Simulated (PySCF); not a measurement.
# C2H6O3Si: core binding energies at several levels of theory, part 2 of 4

PySCF 2.14.0. Atoms count from 0. The steps go on from the part before.

## Step 5: Core-electron binding energies: PBE0, X2C

What the job is given:

```
{"job": {"kind": "xps", "xc": "PBE0"}, "charge": 0, "multiplicity": 1}
C      2.123146    -0.057064     0.039862
C      0.663701    -0.283744     0.283444
O      0.226010    -1.031634     1.129160
O     -0.108035     0.427840    -0.538291
Si    -1.824657     0.470934    -0.560285
O     -2.404531    -0.595766     0.543453
H      2.718372    -0.652485     0.740350
H      2.367051    -0.329716    -0.997437
H      2.352494     1.012435     0.153350
H     -2.188474     1.879141    -0.254365
H     -2.208433     0.120809    -1.951916
H     -1.669006    -1.004102     1.039251
```

With the program's defaults for keys left out, this is: delta-SCF UKS PBE0, pcX-2 on the ionised atom, pcseg-1 elsewhere, spin-free X2C.

Standard output:

```text
ground state, core basis on atom 0 (C), 149 functions
  cycle   1  E = -595.10512640  |g| = 1.03e+00
  cycle   2  E = -594.76055017  |g| = 1.70e+00
  cycle   3  E = -595.29376722  |g| = 2.56e-01
  cycle   4  E = -595.30571409  |g| = 8.22e-02
  cycle   5  E = -595.30684712  |g| = 2.17e-02
  cycle   6  E = -595.30695118  |g| = 4.08e-03
  cycle   7  E = -595.30695334  |g| = 1.21e-03
  cycle   8  E = -595.30695355  |g| = 5.33e-04
  cycle   9  E = -595.30695367  |g| = 5.64e-05
  E(ground) = -595.30686957 Eh
hole in C 1s of atom 0
  cycle   1  E = -584.06417736  |g| = 1.51e+00
  cycle   2  E = -583.72204867  |g| = 1.59e+00
  cycle   3  E = -584.54960014  |g| = 3.89e-01
  cycle   4  E = -584.56755978  |g| = 3.27e-01
  cycle   5  E = -584.60612989  |g| = 5.73e-02
  cycle   6  E = -584.60722673  |g| = 2.28e-02
  cycle   7  E = -584.60741919  |g| = 3.73e-03
  cycle   8  E = -584.60742709  |g| = 1.79e-03
  cycle   9  E = -584.60742915  |g| = 1.02e-03
  cycle  10  E = -584.60743060  |g| = 3.86e-04
  E(ion) = -584.60738780 Eh   <S^2> = 0.7622   hole on atom = 1.000   binding energy = 291.148 eV
ground state, core basis on atom 1 (C), 149 functions
  cycle   1  E = -595.31447171  |g| = 6.34e-02
  cycle   2  E = -595.31437579  |g| = 3.58e-02
  cycle   3  E = -595.31445893  |g| = 3.01e-02
  cycle   4  E = -595.31461173  |g| = 8.60e-03
  cycle   5  E = -595.31462697  |g| = 1.08e-03
  cycle   6  E = -595.31462675  |g| = 1.60e-04
  E(ground) = -595.31456431 Eh
hole in C 1s of atom 1
  cycle   1  E = -583.94138548  |g| = 1.51e+00
  cycle   2  E = -581.86592685  |g| = 2.34e+00
  cycle   3  E = -584.24712533  |g| = 7.00e-01
  cycle   4  E = -584.40964350  |g| = 4.22e-01
  cycle   5  E = -584.45746342  |g| = 2.22e-01
  cycle   6  E = -584.47091626  |g| = 1.20e-01
  cycle   7  E = -584.47664224  |g| = 1.40e-02
  cycle   8  E = -584.47674018  |g| = 6.71e-03
  cycle   9  E = -584.47677346  |g| = 2.88e-03
  cycle  10  E = -584.47679050  |g| = 1.87e-03
  cycle  11  E = -584.47680443  |g| = 1.05e-03
  cycle  12  E = -584.47680897  |g| = 5.06e-04
  cycle  13  E = -584.47681040  |g| = 2.62e-04
  E(ion) = -584.47682927 Eh   <S^2> = 0.7777   hole on atom = 1.000   binding energy = 294.910 eV
ground state, core basis on atom 2 (O), 149 functions
  cycle   1  E = -595.33358249  |g| = 9.42e-02
  cycle   2  E = -595.33292069  |g| = 7.09e-02
  cycle   3  E = -595.33316444  |g| = 6.05e-02
  cycle   4  E = -595.33380495  |g| = 5.43e-03
  cycle   5  E = -595.33381040  |g| = 5.72e-04
  cycle   6  E = -595.33381034  |g| = 1.89e-04
  E(ground) = -595.33386789 Eh
hole in O 1s of atom 2
  cycle   1  E = -574.75467445  |g| = 2.23e+00
  cycle   2  E = -574.37252727  |g| = 2.15e+00
  cycle   3  E = -575.47984358  |g| = 5.23e-01
  cycle   4  E = -575.50564652  |g| = 4.44e-01
  cycle   5  E = -575.57969621  |g| = 4.78e-02
  cycle   6  E = -575.58033828  |g| = 2.38e-02
  cycle   7  E = -575.58055290  |g| = 4.85e-03
  cycle   8  E = -575.58056147  |g| = 1.60e-03
  cycle   9  E = -575.58056335  |g| = 3.84e-04
  E(ion) = -575.58069435 Eh   <S^2> = 0.7590   hole on atom = 1.000   binding energy = 537.511 eV
ground state, core basis on atom 3 (O), 149 functions
  cycle   1  E = -595.33734162  |g| = 1.06e-01
  cycle   2  E = -595.33526139  |g| = 1.23e-01
  cycle   3  E = -595.33757033  |g| = 5.02e-02
  cycle   4  E = -595.33803310  |g| = 2.88e-03
  cycle   5  E = -595.33803435  |g| = 6.72e-04
  cycle   6  E = -595.33803571  |g| = 1.76e-04
  E(ground) = -595.33841316 Eh
hole in O 1s of atom 3
  cycle   1  E = -574.71967377  |g| = 2.24e+00
  cycle   2  E = -574.13494554  |g| = 2.30e+00
  cycle   3  E = -575.35945700  |g| = 7.05e-01
  cycle   4  E = -575.44809259  |g| = 5.12e-01
  cycle   5  E = -575.54422135  |g| = 6.29e-02
  cycle   6  E = -575.54525686  |g| = 3.49e-02
  cycle   7  E = -575.54570355  |g| = 6.31e-03
  cycle   8  E = -575.54572072  |g| = 1.67e-03
  cycle   9  E = -575.54572248  |g| = 3.77e-04
  E(ion) = -575.54636326 Eh   <S^2> = 0.7584   hole on atom = 1.000   binding energy = 538.569 eV
ground state, core basis on atom 4 (Si), 160 functions
  cycle   1  E = -595.38569038  |g| = 2.21e-01
  cycle   2  E = -595.38452280  |g| = 1.14e-01
  cycle   3  E = -595.38438721  |g| = 1.13e-01
  cycle   4  E = -595.38667419  |g| = 2.21e-02
  cycle   5  E = -595.38675740  |g| = 5.05e-03
  cycle   6  E = -595.38676257  |g| = 5.12e-04
  cycle   7  E = -595.38676311  |g| = 1.74e-04
  E(ground) = -595.38727507 Eh
hole in Si 1s of atom 4
  cycle   1  E = -526.47920670  |g| = 4.38e+00
  cycle   2  E = -526.90815673  |g| = 1.89e+00
  cycle   3  E = -527.35944121  |g| = 6.37e-01
  cycle   4  E = -527.50585389  |g| = 2.83e-01
  cycle   5  E = -527.53339156  |g| = 8.88e-02
  cycle   6  E = -527.53641708  |g| = 2.81e-02
  cycle   7  E = -527.53669292  |g| = 9.96e-03
  cycle   8  E = -527.53672625  |g| = 3.18e-03
  cycle   9  E = -527.53673091  |g| = 8.53e-04
  cycle  10  E = -527.53673123  |g| = 2.20e-04
  E(ion) = -527.53723024 Eh   <S^2> = 0.7517   hole on atom = 1.000   binding energy = 1846.294 eV
hole in Si 2p of atom 4
  cycle   1  E = -591.09321501  |g| = 1.22e+00
  cycle   2  E = -591.15128386  |g| = 9.11e-01
  cycle   3  E = -591.37844159  |g| = 2.51e-01
  cycle   4  E = -591.40182668  |g| = 8.55e-02
  cycle   5  E = -591.40409368  |g| = 3.22e-02
  cycle   6  E = -591.40446988  |g| = 1.33e-02
  cycle   7  E = -591.40453801  |g| = 3.00e-03
  cycle   8  E = -591.40454105  |g| = 8.48e-04
  cycle   9  E = -591.40454143  |g| = 4.63e-04
  E(ion) = -591.40507225 Eh   <S^2> = 0.7520   hole on atom = 1.002   binding energy = 108.361 eV
  2p3/2 = 108.081 eV   2p1/2 = 108.703 eV
ground state, core basis on atom 5 (O), 149 functions
  cycle   1  E = -595.33865628  |g| = 9.13e-02
  cycle   2  E = -595.33858646  |g| = 3.45e-02
  cycle   3  E = -595.33852422  |g| = 3.98e-02
  cycle   4  E = -595.33879070  |g| = 2.89e-03
  cycle   5  E = -595.33879259  |g| = 1.29e-03
  cycle   6  E = -595.33879340  |g| = 1.44e-04
  E(ground) = -595.33887314 Eh
hole in O 1s of atom 5
  cycle   1  E = -574.76860634  |g| = 2.23e+00
  cycle   2  E = -574.56062766  |g| = 2.03e+00
  cycle   3  E = -575.54437136  |g| = 3.31e-01
  cycle   4  E = -575.56193925  |g| = 2.13e-01
  cycle   5  E = -575.57831570  |g| = 4.96e-02
  cycle   6  E = -575.57904599  |g| = 2.29e-02
  cycle   7  E = -575.57924205  |g| = 5.12e-03
  cycle   8  E = -575.57925172  |g| = 1.39e-03
  cycle   9  E = -575.57925275  |g| = 2.96e-04
  E(ion) = -575.57922743 Eh   <S^2> = 0.7578   hole on atom = 1.000   binding energy = 537.687 eV
```

Wall time 57 s (1 thread of Arm Neoverse V1, shared host); peak memory 0.66 GiB.

The holes in one table. −ε is the ground-state orbital energy:

```tsv
hole	stands for	environment	ΔSCF (eV; 2p as the shell's mean)	−ε (eV)	⟨S²⟩
C1s on C0	C0	methyl carbon α to a carbonyl	291.15	279.0	0.762
C1s on C1	C1	carbonyl carbon	294.91	282.5	0.778
O1s on O2	O2	carbonyl oxygen	537.51	523.2	0.759
O1s on O3	O3	oxygen bonded to C, Si	538.57	524.2	0.758
Si1s on Si4	Si4	silicon bonded to 2 O, 2 H	1846.29	1808.0	0.752
Si2p on Si4	Si4	silicon bonded to 2 O, 2 H	108.29	100.8	0.752
O1s on O5	O5	oxygen bonded to Si, H	537.69	522.9	0.758
```

With the spin-orbit splitting: Si4 2p3/2 108.08, 2p1/2 108.70 eV. The table gives each 2p level as the mean over the whole 2p shell (two parts 2p3/2, one part 2p1/2), which differs a little from the single hole in the log.

## Step 6: X-ray photoelectron lines: PBE, X2C

The job, as its differences from that of step 5:

```diff
@@ -1,2 +1,2 @@
-{"job": {"kind": "xps", "xc": "PBE0"}, "charge": 0, "multiplicity": 1}
+{"job": {"kind": "xps", "xc": "PBE"}, "charge": 0, "multiplicity": 1}
 C      2.123146    -0.057064     0.039862
```

Level: delta-SCF UKS PBE, pcX-2 on the ionised atom, pcseg-1 elsewhere, spin-free X2C.

Standard output:

```text
ground state, core basis on atom 0 (C), 149 functions
  cycle   1  E = -595.01715581  |g| = 1.18e+00
  cycle   2  E = -593.93923069  |g| = 2.58e+00
  cycle   3  E = -595.21994308  |g| = 5.35e-01
  cycle   4  E = -595.27447713  |g| = 1.88e-01
  cycle   5  E = -595.27989063  |g| = 7.58e-02
  cycle   6  E = -595.28107356  |g| = 2.02e-02
  cycle   7  E = -595.28114623  |g| = 8.35e-03
  cycle   8  E = -595.28116191  |g| = 1.26e-03
  cycle   9  E = -595.28116154  |g| = 2.28e-04
  E(ground) = -595.28107160 Eh
hole in C 1s of atom 0
  cycle   1  E = -584.05240162  |g| = 1.52e+00
  cycle   2  E = -580.67764782  |g| = 2.72e+00
  cycle   3  E = -584.23945863  |g| = 9.05e-01
  cycle   4  E = -584.47114288  |g| = 5.72e-01
  cycle   5  E = -584.54554766  |g| = 3.61e-01
  cycle   6  E = -584.59254097  |g| = 1.23e-01
  cycle   7  E = -584.59841952  |g| = 1.75e-02
  cycle   8  E = -584.59854881  |g| = 7.97e-03
  cycle   9  E = -584.59856652  |g| = 4.21e-03
  cycle  10  E = -584.59857319  |g| = 4.86e-04
  E(ion) = -584.59854943 Eh   <S^2> = 0.7600   hole on atom = 1.000   binding energy = 290.686 eV
ground state, core basis on atom 1 (C), 149 functions
  cycle   1  E = -595.28779397  |g| = 7.80e-02
  cycle   2  E = -595.28726940  |g| = 6.04e-02
  cycle   3  E = -595.28718551  |g| = 6.50e-02
  cycle   4  E = -595.28789147  |g| = 2.26e-02
  cycle   5  E = -595.28799303  |g| = 3.50e-03
  cycle   6  E = -595.28799426  |g| = 5.41e-04
  cycle   7  E = -595.28799569  |g| = 1.37e-04
  E(ground) = -595.28792940 Eh
hole in C 1s of atom 1
  cycle   1  E = -583.93873075  |g| = 1.52e+00
  cycle   2  E = -580.72302205  |g| = 2.92e+00
  cycle   3  E = -584.15991895  |g| = 8.47e-01
  cycle   4  E = -583.95281529  |g| = 9.98e-01
  cycle   5  E = -584.44021068  |g| = 2.93e-01
  cycle   6  E = -584.44644953  |g| = 2.89e-01
  cycle   7  E = -584.47340490  |g| = 1.14e-01
  cycle   8  E = -584.47947949  |g| = 4.00e-02
  cycle   9  E = -584.48014540  |g| = 1.19e-02
  cycle  10  E = -584.48019962  |g| = 4.47e-03
  cycle  11  E = -584.48021102  |g| = 1.17e-03
  cycle  12  E = -584.48021166  |g| = 3.78e-04
  E(ion) = -584.48025521 Eh   <S^2> = 0.7705   hole on atom = 1.000   binding energy = 294.092 eV
ground state, core basis on atom 2 (O), 149 functions
  cycle   1  E = -595.30754606  |g| = 1.18e-01
  cycle   2  E = -595.30483902  |g| = 1.29e-01
  cycle   3  E = -595.30546455  |g| = 1.15e-01
  cycle   4  E = -595.30783448  |g| = 1.63e-02
  cycle   5  E = -595.30788777  |g| = 1.20e-03
  cycle   6  E = -595.30788870  |g| = 7.57e-04
  cycle   7  E = -595.30788929  |g| = 2.08e-04
  E(ground) = -595.30800044 Eh
hole in O 1s of atom 2
  cycle   1  E = -574.73952391  |g| = 2.25e+00
  cycle   2  E = -573.14082994  |g| = 2.70e+00
  cycle   3  E = -575.25835668  |g| = 7.89e-01
  cycle   4  E = -575.39894578  |g| = 6.63e-01
  cycle   5  E = -575.54871005  |g| = 2.12e-01
  cycle   6  E = -575.56391678  |g| = 9.13e-02
  cycle   7  E = -575.56669955  |g| = 3.16e-02
  cycle   8  E = -575.56710129  |g| = 6.55e-03
  cycle   9  E = -575.56711775  |g| = 1.48e-03
  cycle  10  E = -575.56711847  |g| = 3.60e-04
  E(ion) = -575.56732041 Eh   <S^2> = 0.7574   hole on atom = 1.000   binding energy = 537.171 eV
ground state, core basis on atom 3 (O), 149 functions
  cycle   1  E = -595.31031188  |g| = 1.28e-01
  cycle   2  E = -595.30396384  |g| = 1.95e-01
  cycle   3  E = -595.30945575  |g| = 9.40e-02
  cycle   4  E = -595.31112258  |g| = 9.87e-03
  cycle   5  E = -595.31114029  |g| = 3.35e-03
  cycle   6  E = -595.31114037  |g| = 5.76e-04
  cycle   7  E = -595.31113950  |g| = 3.08e-04
  E(ground) = -595.31167598 Eh
hole in O 1s of atom 3
  cycle   1  E = -574.70385576  |g| = 2.26e+00
  cycle   2  E = -573.03664469  |g| = 2.94e+00
  cycle   3  E = -575.01320777  |g| = 1.13e+00
  cycle   4  E = -575.26991065  |g| = 8.28e-01
  cycle   5  E = -575.52133644  |g| = 1.67e-01
  cycle   6  E = -575.52639031  |g| = 1.27e-01
  cycle   7  E = -575.53230496  |g| = 2.44e-02
  cycle   8  E = -575.53254252  |g| = 8.64e-03
  cycle   9  E = -575.53257363  |g| = 1.58e-03
  cycle  10  E = -575.53257484  |g| = 4.56e-04
  E(ion) = -575.53346399 Eh   <S^2> = 0.7569   hole on atom = 1.000   binding energy = 538.193 eV
ground state, core basis on atom 4 (Si), 160 functions
  cycle   1  E = -595.35948611  |g| = 2.79e-01
  cycle   2  E = -595.35594742  |g| = 1.66e-01
  cycle   3  E = -595.35008822  |g| = 2.37e-01
  cycle   4  E = -595.36016464  |g| = 5.57e-02
  cycle   5  E = -595.36072846  |g| = 1.51e-02
  cycle   6  E = -595.36076787  |g| = 2.15e-03
  cycle   7  E = -595.36076683  |g| = 8.68e-04
  cycle   8  E = -595.36076901  |g| = 3.25e-04
  E(ground) = -595.36144687 Eh
hole in Si 1s of atom 4
  cycle   1  E = -526.48906792  |g| = 4.42e+00
  cycle   2  E = -524.50584161  |g| = 2.88e+00
  cycle   3  E = -523.22522881  |g| = 2.40e+00
  cycle   4  E = -527.39149692  |g| = 5.56e-01
  cycle   5  E = -527.43402507  |g| = 5.40e-01
  cycle   6  E = -527.53092569  |g| = 2.56e-01
  cycle   7  E = -527.55570590  |g| = 6.57e-02
  cycle   8  E = -527.55730727  |g| = 2.13e-02
  cycle   9  E = -527.55746652  |g| = 4.99e-03
  cycle  10  E = -527.55747615  |g| = 2.40e-03
  cycle  11  E = -527.55747799  |g| = 8.11e-04
  cycle  12  E = -527.55747812  |g| = 1.68e-04
  E(ion) = -527.55813488 Eh   <S^2> = 0.7513   hole on atom = 1.000   binding energy = 1845.022 eV
hole in Si 2p of atom 4
  cycle   1  E = -591.07817949  |g| = 1.23e+00
  cycle   2  E = -589.18813697  |g| = 1.95e+00
  cycle   3  E = -590.82619869  |g| = 1.11e+00
  cycle   4  E = -591.34805923  |g| = 2.99e-01
  cycle   5  E = -591.35208283  |g| = 3.28e-01
  cycle   6  E = -591.39245792  |g| = 5.45e-02
  cycle   7  E = -591.39342872  |g| = 3.27e-02
  cycle   8  E = -591.39381919  |g| = 9.62e-03
  cycle   9  E = -591.39385481  |g| = 1.96e-03
  cycle  10  E = -591.39385693  |g| = 5.50e-04
  cycle  11  E = -591.39385744  |g| = 1.55e-04
  E(ion) = -591.39455462 Eh   <S^2> = 0.7514   hole on atom = 1.002   binding energy = 107.945 eV
  2p3/2 = 107.647 eV   2p1/2 = 108.280 eV
ground state, core basis on atom 5 (O), 149 functions
  cycle   1  E = -595.31227886  |g| = 1.14e-01
  cycle   2  E = -595.31194128  |g| = 5.48e-02
  cycle   3  E = -595.31142759  |g| = 7.82e-02
  cycle   4  E = -595.31248023  |g| = 9.20e-03
  cycle   5  E = -595.31249652  |g| = 4.81e-03
  cycle   6  E = -595.31250242  |g| = 5.82e-04
  cycle   7  E = -595.31250132  |g| = 1.83e-04
  E(ground) = -595.31264810 Eh
hole in O 1s of atom 5
  cycle   1  E = -574.75138520  |g| = 2.25e+00
  cycle   2  E = -573.64815105  |g| = 2.58e+00
  cycle   3  E = -575.39324121  |g| = 6.57e-01
  cycle   4  E = -575.38069066  |g| = 6.75e-01
  cycle   5  E = -575.53796078  |g| = 2.57e-01
  cycle   6  E = -575.56213780  |g| = 9.17e-02
  cycle   7  E = -575.56492670  |g| = 2.90e-02
  cycle   8  E = -575.56526265  |g| = 6.42e-03
  cycle   9  E = -575.56528340  |g| = 6.86e-04
  cycle  10  E = -575.56528275  |g| = 1.97e-04
  E(ion) = -575.56527547 Eh   <S^2> = 0.7563   hole on atom = 1.000   binding energy = 537.353 eV
```

Wall time 30 s (1 thread of Arm Neoverse V1, shared host); peak memory 0.53 GiB.

The holes in one table. −ε is the ground-state orbital energy:

```tsv
hole	stands for	environment	ΔSCF (eV; 2p as the shell's mean)	−ε (eV)	⟨S²⟩
C1s on C0	C0	methyl carbon α to a carbonyl	290.69	269.7	0.760
C1s on C1	C1	carbonyl carbon	294.09	273.0	0.770
O1s on O2	O2	carbonyl oxygen	537.17	510.7	0.757
O1s on O3	O3	oxygen bonded to C, Si	538.19	511.7	0.757
Si1s on Si4	Si4	silicon bonded to 2 O, 2 H	1845.02	1784.8	0.751
Si2p on Si4	Si4	silicon bonded to 2 O, 2 H	107.86	95.2	0.751
O1s on O5	O5	oxygen bonded to Si, H	537.35	510.5	0.756
```

With the spin-orbit splitting: Si4 2p3/2 107.65, 2p1/2 108.28 eV. The table gives each 2p level as the mean over the whole 2p shell (two parts 2p3/2, one part 2p1/2), which differs a little from the single hole in the log.

[end of part 2 of 4]
